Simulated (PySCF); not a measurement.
# C₃H₆BFO: core binding energies at several levels of theory

Aim: compute the core binding energies of C₃H₆BFO (`C=C(F)OBC`) at several levels, and see how far they spread and what each costs.

Computed with PySCF 2.14.0, with density-fitted response routines of our own, on a single molecule in the gas phase. Atoms count from 0, in the outputs and in this text.

### 1 Starting geometry

12 atoms, charge 0, multiplicity 1; geometry from: GFN2-xTB. The atoms were then displaced at random by about 0.01 Å, so the start is not that level's minimum.

Bonds of the start (Å): C0–C1 1.34, C1–F2 1.36, C1–O3 1.29, O3–B4 1.39, B4–C5 1.58, C0–H6 1.06, C0–H7 1.07, B4–H8 1.15, C5–H9 1.09, C5–H10 1.08, C5–H11 1.10.

### 2 Relaxing the molecule at PBE0-D3(BJ)/def2-SVP

Job settings and geometry (Å):

```
{"job": {"xc": "PBE0", "basis": "def2-SVP", "d3": "d3bj", "grid": 1, "shake": 0.01, "kind": "geom"}, "charge": 0, "multiplicity": 1}
C      2.555900     0.327300     0.666390
C      1.474870     0.112640    -0.101430
F      1.624970    -0.086980    -1.437420
O      0.259890     0.057880     0.323560
B     -0.899800    -0.185680    -0.395910
C     -2.255370    -0.189380     0.421830
H      3.528250     0.383120     0.235810
H      2.435020     0.520400     1.710250
H     -0.870220    -0.358170    -1.528910
H     -2.760330    -1.153520     0.323290
H     -2.948100     0.552140     0.046520
H     -2.105390    -0.008010     1.491720
```

Run with:

```
$ OMP_NUM_THREADS=1 python probes_run.py task.json out
```

This one command runs all jobs of the session in turn.

Log:

```text
step   0  E = -317.27497270  max force = 0.055647
step   1  E = -317.28062919  max force = 0.018368
step   2  E = -317.28105561  max force = 0.007225
step   3  E = -317.28105369  max force = 0.004850
step   4  E = -317.28116486  max force = 0.000869
step   5  E = -317.28116790  max force = 0.000294
optimisation converged
```

Wall time 21 s (1 thread of Arm Neoverse V2, shared host); peak memory 0.45 GiB.

The steps of the relaxation:

```tsv
step	energy from step 0 (eV)	largest force component (eV/Å)
0	0.0000	2.8615
1	-0.1539	0.9445
2	-0.1655	0.3715
3	-0.1655	0.2494
4	-0.1685	0.0447
5	-0.1686	0.0151
```

Distances of close pairs at the start and the end, largest changes first:

```tsv
bond	before (Å)	after (Å)	change (Å)
B4–H8	1.146	1.208	+0.061
C1–O3	1.288	1.337	+0.049
C1–F2	1.359	1.324	-0.035
B4–C5	1.583	1.559	-0.024
C0–H6	1.065	1.088	+0.023
C5–H10	1.082	1.104	+0.022
C0–H7	1.068	1.088	+0.020
O3–B4	1.386	1.372	-0.014
```

The final coordinates are the input of the step that follows.

```tsv
at the end point	value
point group (found at 0.08 Å tolerance)	C1
rotational constants (GHz, main isotopes)	9.117, 2.018, 1.671
dipole moment (D)	0.68
```

### 3 Core-electron binding energies: SCAN, X2C

Job settings and geometry (Å):

```
{"job": {"kind": "xps"}, "charge": 0, "multiplicity": 1}
C      2.544875     0.489932     0.602281
C      1.496619     0.099244    -0.115738
F      1.607290    -0.270723    -1.382303
O      0.250305     0.031543     0.364740
B     -0.905273    -0.208709    -0.334713
C     -2.243557    -0.261492     0.462534
H      3.534366     0.514604     0.149758
H      2.402236     0.784221     1.640163
H     -0.847386    -0.364077    -1.530871
H     -2.739895    -1.232276     0.290978
H     -2.942404     0.495410     0.066238
H     -2.121259    -0.106411     1.543641
```

Method: delta-SCF UKS SCAN, pcX-2 on the ionised atom, pcseg-1 elsewhere, spin-free X2C.

Log:

```text
ground state, core basis on atom 0 (C), 145 functions
  cycle   1  E = -317.76380663  |g| = 7.56e-01
  cycle   2  E = -317.59618669  |g| = 1.15e+00
  cycle   3  E = -317.87375010  |g| = 1.80e-01
  cycle   4  E = -317.88141239  |g| = 5.40e-02
  cycle   5  E = -317.88186653  |g| = 2.85e-02
  cycle   6  E = -317.88202980  |g| = 6.81e-03
  cycle   7  E = -317.88203530  |g| = 4.39e-03
  cycle   8  E = -317.88204131  |g| = 1.15e-03
  cycle   9  E = -317.88204109  |g| = 2.42e-04
  E(ground) = -317.88844980 Eh
hole in C 1s of atom 0
  cycle   1  E = -306.63781806  |g| = 1.51e+00
  cycle   2  E = -306.00618334  |g| = 1.79e+00
  cycle   3  E = -307.12360722  |g| = 4.70e-01
  cycle   4  E = -307.17556936  |g| = 3.11e-01
  cycle   5  E = -307.20895649  |g| = 6.04e-02
  cycle   6  E = -307.21000586  |g| = 2.87e-02
  cycle   7  E = -307.21031807  |g| = 1.04e-02
  cycle   8  E = -307.21035285  |g| = 5.63e-03
  cycle   9  E = -307.21037005  |g| = 1.55e-03
  cycle  10  E = -307.21037094  |g| = 1.00e-03
  cycle  11  E = -307.21037280  |g| = 2.21e-04
  E(ion) = -307.21779678 Eh   <S^2> = 0.7749   hole on atom = 1.000   binding energy = 290.363 eV
ground state, core basis on atom 1 (C), 145 functions
  cycle   1  E = -317.88805930  |g| = 6.06e-02
  cycle   2  E = -317.88779677  |g| = 3.92e-02
  cycle   3  E = -317.88776635  |g| = 4.12e-02
  cycle   4  E = -317.88819424  |g| = 7.10e-03
  cycle   5  E = -317.88820522  |g| = 1.32e-03
  cycle   6  E = -317.88820602  |g| = 4.24e-04
  E(ground) = -317.89470111 Eh
hole in C 1s of atom 1
  cycle   1  E = -306.49451788  |g| = 1.51e+00
  cycle   2  E = -301.66445369  |g| = 3.28e+00
  cycle   3  E = -306.71293223  |g| = 8.86e-01
  cycle   4  E = -306.95038134  |g| = 5.44e-01
  cycle   5  E = -307.04179556  |g| = 1.66e-01
  cycle   6  E = -307.05125654  |g| = 8.86e-02
  cycle   7  E = -307.05539699  |g| = 3.05e-02
  cycle   8  E = -307.05592691  |g| = 1.45e-02
  cycle   9  E = -307.05614592  |g| = 8.34e-03
  cycle  10  E = -307.05630243  |g| = 6.35e-03
  cycle  11  E = -307.05639373  |g| = 2.34e-03
  cycle  12  E = -307.05640279  |g| = 1.13e-03
  cycle  13  E = -307.05640523  |g| = 5.58e-04
  cycle  14  E = -307.05640570  |g| = 1.42e-04
  E(ion) = -307.06335071 Eh   <S^2> = 0.8592   hole on atom = 1.000   binding energy = 294.736 eV
ground state, core basis on atom 2 (F), 145 functions
  cycle   1  E = -317.92457738  |g| = 1.19e-01
  cycle   2  E = -317.92351423  |g| = 8.51e-02
  cycle   3  E = -317.92356134  |g| = 8.03e-02
  cycle   4  E = -317.92487242  |g| = 8.67e-03
  cycle   5  E = -317.92489133  |g| = 9.53e-04
  cycle   6  E = -317.92488956  |g| = 4.80e-04
  E(ground) = -317.93306391 Eh
hole in F 1s of atom 2
  cycle   1  E = -291.53524067  |g| = 2.58e+00
  cycle   2  E = -290.95862228  |g| = 2.39e+00
  cycle   3  E = -292.12151920  |g| = 7.94e-01
  cycle   4  E = -292.30167657  |g| = 5.08e-01
  cycle   5  E = -292.42150178  |g| = 1.10e-01
  cycle   6  E = -292.42524995  |g| = 8.04e-02
  cycle   7  E = -292.42811039  |g| = 1.50e-02
  cycle   8  E = -292.42820707  |g| = 5.16e-03
  cycle   9  E = -292.42822288  |g| = 1.46e-03
  cycle  10  E = -292.42822738  |g| = 1.08e-03
  cycle  11  E = -292.42823084  |g| = 9.43e-04
  cycle  12  E = -292.42824153  |g| = 6.56e-04
  cycle  13  E = -292.42824803  |g| = 3.67e-04
  E(ion) = -292.44362562 Eh   <S^2> = 0.7603   hole on atom = 1.000   binding energy = 693.603 eV
ground state, core basis on atom 3 (O), 145 functions
  cycle   1  E = -317.90847484  |g| = 1.35e-01
  cycle   2  E = -317.90401855  |g| = 1.92e-01
  cycle   3  E = -317.90980610  |g| = 3.92e-02
  cycle   4  E = -317.91002904  |g| = 1.52e-02
  cycle   5  E = -317.91006505  |g| = 2.10e-03
  cycle   6  E = -317.91006697  |g| = 8.72e-04
  cycle   7  E = -317.91006640  |g| = 1.49e-04
  E(ground) = -317.91380834 Eh
hole in O 1s of atom 3
  cycle   1  E = -297.24932920  |g| = 2.23e+00
  cycle   2  E = -296.51286706  |g| = 2.35e+00
  cycle   3  E = -297.88627289  |g| = 6.50e-01
  cycle   4  E = -297.95074464  |g| = 4.94e-01
  cycle   5  E = -298.06842439  |g| = 1.01e-01
  cycle   6  E = -298.07165730  |g| = 6.02e-02
  cycle   7  E = -298.07300167  |g| = 1.23e-02
  cycle   8  E = -298.07306055  |g| = 4.53e-03
  cycle   9  E = -298.07307396  |g| = 1.33e-03
  cycle  10  E = -298.07307506  |g| = 8.20e-04
  cycle  11  E = -298.07307642  |g| = 6.34e-04
  cycle  12  E = -298.07307919  |g| = 5.16e-04
  cycle  13  E = -298.07308282  |g| = 3.35e-04
  E(ion) = -298.07783171 Eh   <S^2> = 0.7627   hole on atom = 1.000   binding energy = 539.764 eV
ground state, core basis on atom 4 (B), 145 functions
  cycle   1  E = -317.87337572  |g| = 1.01e-01
  cycle   2  E = -317.86959149  |g| = 1.69e-01
  cycle   3  E = -317.87482947  |g| = 1.92e-02
  cycle   4  E = -317.87486721  |g| = 1.32e-02
  cycle   5  E = -317.87491046  |g| = 3.10e-03
  cycle   6  E = -317.87491201  |g| = 8.07e-04
  cycle   7  E = -317.87491239  |g| = 2.21e-04
  E(ground) = -317.88234035 Eh
hole in B 1s of atom 4
  cycle   1  E = -310.23562123  |g| = 1.16e+00
  cycle   2  E = -308.47443716  |g| = 1.96e+00
  cycle   3  E = -310.44222620  |g| = 5.80e-01
  cycle   4  E = -310.61269115  |g| = 2.45e-01
  cycle   5  E = -310.63741955  |g| = 1.46e-01
  cycle   6  E = -310.65030432  |g| = 5.32e-02
  cycle   7  E = -310.65212073  |g| = 3.15e-02
  cycle   8  E = -310.65294910  |g| = 2.09e-02
  cycle   9  E = -310.65355940  |g| = 1.29e-02
  cycle  10  E = -310.65383571  |g| = 9.31e-03
  cycle  11  E = -310.65391787  |g| = 2.85e-03
  cycle  12  E = -310.65393545  |g| = 1.69e-03
  cycle  13  E = -310.65393854  |g| = 1.25e-03
  cycle  14  E = -310.65393975  |g| = 4.04e-04
  E(ion) = -310.66054555 Eh   <S^2> = 1.0571   hole on atom = 1.000   binding energy = 196.515 eV
ground state, core basis on atom 5 (C), 145 functions
  cycle   1  E = -317.87835170  |g| = 5.67e-02
  cycle   2  E = -317.87831719  |g| = 1.90e-02
  cycle   3  E = -317.87829766  |g| = 2.16e-02
  cycle   4  E = -317.87839863  |g| = 3.52e-03
  cycle   5  E = -317.87839907  |g| = 2.33e-04
  E(ground) = -317.88487115 Eh
hole in C 1s of atom 5
  cycle   1  E = -306.65489433  |g| = 1.50e+00
  cycle   2  E = -305.88748386  |g| = 1.78e+00
  cycle   3  E = -307.10474024  |g| = 4.42e-01
  cycle   4  E = -307.15053025  |g| = 3.23e-01
  cycle   5  E = -307.20563290  |g| = 1.02e-01
  cycle   6  E = -307.20987672  |g| = 3.98e-02
  cycle   7  E = -307.21052655  |g| = 9.47e-03
  cycle   8  E = -307.21055707  |g| = 6.77e-03
  cycle   9  E = -307.21057703  |g| = 2.14e-03
  cycle  10  E = -307.21058026  |g| = 1.05e-03
  cycle  11  E = -307.21058201  |g| = 5.99e-04
  cycle  12  E = -307.21058076  |g| = 2.12e-04
  E(ion) = -307.21567904 Eh   <S^2> = 0.7663   hole on atom = 1.000   binding energy = 290.324 eV
```

It took 30 s on 1 thread of Arm Neoverse V2, shared host; peak memory 0.48 GiB.

The holes in one table. −ε is the ground-state orbital energy:

```tsv
hole	stands for	environment	ΔSCF (eV)	−ε (eV)	⟨S²⟩
C1s on C0	C0	β carbon of an enol-ether or enamine type C=C	290.36	273.6	0.775
C1s on C1	C1	alkene carbon bearing oxygen bonded to F	294.74 (doubtful)	277.7	0.859
F1s on F2	F2	vinylic fluorine	693.60	667.7	0.760
O1s on O3	O3	oxygen bonded to C, B	539.76	518.2	0.763
B1s on B4	B4	boron bonded to C, O, H	196.52 (doubtful)	181.0	1.057
C1s on C5	C5	methyl carbon bonded to B	290.32	273.1	0.766
```

Doubtful: the ion did not converge, its hole moved, or its ⟨S²⟩ is well above 0.75.

### 4 Core holes by ΔSCF: B3LYP, X2C

Same as in step 3 but for these lines:

```diff
@@ -1,2 +1,2 @@
-{"job": {"kind": "xps"}, "charge": 0, "multiplicity": 1}
+{"job": {"kind": "xps", "xc": "B3LYP"}, "charge": 0, "multiplicity": 1}
 C      2.544875     0.489932     0.602281
```

Level: delta-SCF UKS B3LYP, pcX-2 on the ionised atom, pcseg-1 elsewhere, spin-free X2C.

Log:

```text
ground state, core basis on atom 0 (C), 145 functions
  cycle   1  E = -317.90497750  |g| = 7.55e-01
  cycle   2  E = -317.77374876  |g| = 1.10e+00
  cycle   3  E = -318.01754211  |g| = 1.07e-01
  cycle   4  E = -318.01998349  |g| = 4.54e-02
  cycle   5  E = -318.02037144  |g| = 1.31e-02
  cycle   6  E = -318.02040481  |g| = 3.52e-03
  cycle   7  E = -318.02040760  |g| = 1.09e-03
  cycle   8  E = -318.02040728  |g| = 3.41e-04
  E(ground) = -318.02052434 Eh
hole in C 1s of atom 0
  cycle   1  E = -306.77839602  |g| = 1.51e+00
  cycle   2  E = -306.28122388  |g| = 1.73e+00
  cycle   3  E = -307.29105245  |g| = 3.67e-01
  cycle   4  E = -307.32424265  |g| = 2.34e-01
  cycle   5  E = -307.34301224  |g| = 4.18e-02
  cycle   6  E = -307.34361055  |g| = 1.54e-02
  cycle   7  E = -307.34370381  |g| = 4.98e-03
  cycle   8  E = -307.34371502  |g| = 2.25e-03
  cycle   9  E = -307.34371905  |g| = 8.16e-04
  cycle  10  E = -307.34372051  |g| = 3.71e-04
  E(ion) = -307.34386916 Eh   <S^2> = 0.7638   hole on atom = 1.000   binding energy = 290.527 eV
ground state, core basis on atom 1 (C), 145 functions
  cycle   1  E = -318.02603968  |g| = 5.06e-02
  cycle   2  E = -318.02576701  |g| = 4.69e-02
  cycle   3  E = -318.02616042  |g| = 1.88e-02
  cycle   4  E = -318.02623389  |g| = 5.98e-03
  cycle   5  E = -318.02624099  |g| = 6.93e-04
  cycle   6  E = -318.02624222  |g| = 1.58e-04
  E(ground) = -318.02644990 Eh
hole in C 1s of atom 1
  cycle   1  E = -306.63738280  |g| = 1.51e+00
  cycle   2  E = -304.40434302  |g| = 2.59e+00
  cycle   3  E = -307.04884057  |g| = 5.51e-01
  cycle   4  E = -307.14244555  |g| = 3.49e-01
  cycle   5  E = -307.18670467  |g| = 9.86e-02
  cycle   6  E = -307.19017451  |g| = 3.41e-02
  cycle   7  E = -307.19076783  |g| = 9.51e-03
  cycle   8  E = -307.19082990  |g| = 6.01e-03
  cycle   9  E = -307.19086453  |g| = 2.76e-03
  cycle  10  E = -307.19088463  |g| = 1.75e-03
  cycle  11  E = -307.19089431  |g| = 7.12e-04
  cycle  12  E = -307.19089683  |g| = 3.81e-04
  E(ion) = -307.19108407 Eh   <S^2> = 0.7853   hole on atom = 1.000   binding energy = 294.845 eV
ground state, core basis on atom 2 (F), 145 functions
  cycle   1  E = -318.06856109  |g| = 8.43e-02
  cycle   2  E = -318.06827796  |g| = 5.71e-02
  cycle   3  E = -318.06851440  |g| = 4.00e-02
  cycle   4  E = -318.06874498  |g| = 3.60e-03
  cycle   5  E = -318.06874709  |g| = 6.54e-04
  cycle   6  E = -318.06874624  |g| = 9.89e-05
  E(ground) = -318.06891987 Eh
hole in F 1s of atom 2
  cycle   1  E = -291.69133445  |g| = 2.60e+00
  cycle   2  E = -291.47307076  |g| = 2.24e+00
  cycle   3  E = -292.45338286  |g| = 5.74e-01
  cycle   4  E = -292.51209999  |g| = 4.19e-01
  cycle   5  E = -292.59047242  |g| = 3.65e-02
  cycle   6  E = -292.59058999  |g| = 3.48e-02
  cycle   7  E = -292.59111751  |g| = 4.14e-03
  cycle   8  E = -292.59112543  |g| = 1.18e-03
  cycle   9  E = -292.59112610  |g| = 3.55e-04
  E(ion) = -292.59134174 Eh   <S^2> = 0.7549   hole on atom = 1.000   binding energy = 693.280 eV
ground state, core basis on atom 3 (O), 145 functions
  cycle   1  E = -318.04618137  |g| = 8.88e-02
  cycle   2  E = -318.04502871  |g| = 1.06e-01
  cycle   3  E = -318.04672090  |g| = 2.47e-02
  cycle   4  E = -318.04681091  |g| = 8.34e-03
  cycle   5  E = -318.04682172  |g| = 8.84e-04
  cycle   6  E = -318.04682343  |g| = 3.15e-04
  E(ground) = -318.04696823 Eh
hole in O 1s of atom 3
  cycle   1  E = -297.40187947  |g| = 2.24e+00
  cycle   2  E = -296.89375546  |g| = 2.26e+00
  cycle   3  E = -298.12801894  |g| = 4.79e-01
  cycle   4  E = -298.15969462  |g| = 3.61e-01
  cycle   5  E = -298.21941766  |g| = 5.05e-02
  cycle   6  E = -298.22021883  |g| = 2.54e-02
  cycle   7  E = -298.22045618  |g| = 5.20e-03
  cycle   8  E = -298.22046699  |g| = 1.28e-03
  cycle   9  E = -298.22046804  |g| = 3.67e-04
  E(ion) = -298.22052859 Eh   <S^2> = 0.7567   hole on atom = 1.000   binding energy = 539.505 eV
ground state, core basis on atom 4 (B), 145 functions
  cycle   1  E = -318.01491534  |g| = 6.27e-02
  cycle   2  E = -318.01397588  |g| = 9.05e-02
  cycle   3  E = -318.01541586  |g| = 1.11e-02
  cycle   4  E = -318.01543267  |g| = 5.97e-03
  cycle   5  E = -318.01544122  |g| = 1.07e-03
  cycle   6  E = -318.01544079  |g| = 2.51e-04
  E(ground) = -318.01550574 Eh
hole in B 1s of atom 4
  cycle   1  E = -310.36087696  |g| = 1.17e+00
  cycle   2  E = -308.79611415  |g| = 1.88e+00
  cycle   3  E = -310.59140119  |g| = 5.52e-01
  cycle   4  E = -310.76082409  |g| = 1.67e-01
  cycle   5  E = -310.77065257  |g| = 1.06e-01
  cycle   6  E = -310.77566378  |g| = 3.32e-02
  cycle   7  E = -310.77635342  |g| = 9.66e-03
  cycle   8  E = -310.77650890  |g| = 6.50e-03
  cycle   9  E = -310.77664893  |g| = 4.87e-03
  cycle  10  E = -310.77676596  |g| = 3.84e-03
  cycle  11  E = -310.77681886  |g| = 2.72e-03
  cycle  12  E = -310.77682454  |g| = 1.02e-03
  cycle  13  E = -310.77682590  |g| = 3.86e-04
  E(ion) = -310.77688954 Eh   <S^2> = 0.8638   hole on atom = 1.000   binding energy = 196.973 eV
ground state, core basis on atom 5 (C), 145 functions
  cycle   1  E = -318.01745797  |g| = 4.21e-02
  cycle   2  E = -318.01743131  |g| = 1.79e-02
  cycle   3  E = -318.01743300  |g| = 1.83e-02
  cycle   4  E = -318.01749960  |g| = 2.77e-03
  cycle   5  E = -318.01750065  |g| = 2.95e-04
  E(ground) = -318.01763380 Eh
hole in C 1s of atom 5
  cycle   1  E = -306.79657647  |g| = 1.51e+00
  cycle   2  E = -306.40688772  |g| = 1.62e+00
  cycle   3  E = -307.30879621  |g| = 2.85e-01
  cycle   4  E = -307.32829214  |g| = 1.91e-01
  cycle   5  E = -307.34447207  |g| = 3.27e-02
  cycle   6  E = -307.34482411  |g| = 1.17e-02
  cycle   7  E = -307.34488550  |g| = 2.06e-03
  cycle   8  E = -307.34488748  |g| = 1.66e-03
  cycle   9  E = -307.34488889  |g| = 5.94e-04
  cycle  10  E = -307.34488977  |g| = 3.30e-04
  E(ion) = -307.34503088 Eh   <S^2> = 0.7591   hole on atom = 1.000   binding energy = 290.416 eV
```

Run time: 34 s. Hardware: 1 thread of Arm Neoverse V2, shared host; peak memory 0.56 GiB.

Binding energies by hole, beside the orbital energy of the ground state; the difference holds orbital relaxation and, for a density functional, its self-interaction error:

```tsv
hole	stands for	environment	ΔSCF (eV)	−ε (eV)	⟨S²⟩
C1s on C0	C0	β carbon of an enol-ether or enamine type C=C	290.53	277.0	0.764
C1s on C1	C1	alkene carbon bearing oxygen bonded to F	294.85	281.0	0.785
F1s on F2	F2	vinylic fluorine	693.28	673.1	0.755
O1s on O3	O3	oxygen bonded to C, B	539.50	522.4	0.757
B1s on B4	B4	boron bonded to C, O, H	196.97 (doubtful)	184.6	0.864
C1s on C5	C5	methyl carbon bonded to B	290.42	276.4	0.759
```

Doubtful: the ion did not converge, its hole moved, or its ⟨S²⟩ is well above 0.75.

(Part 1 of 4 ends here.)
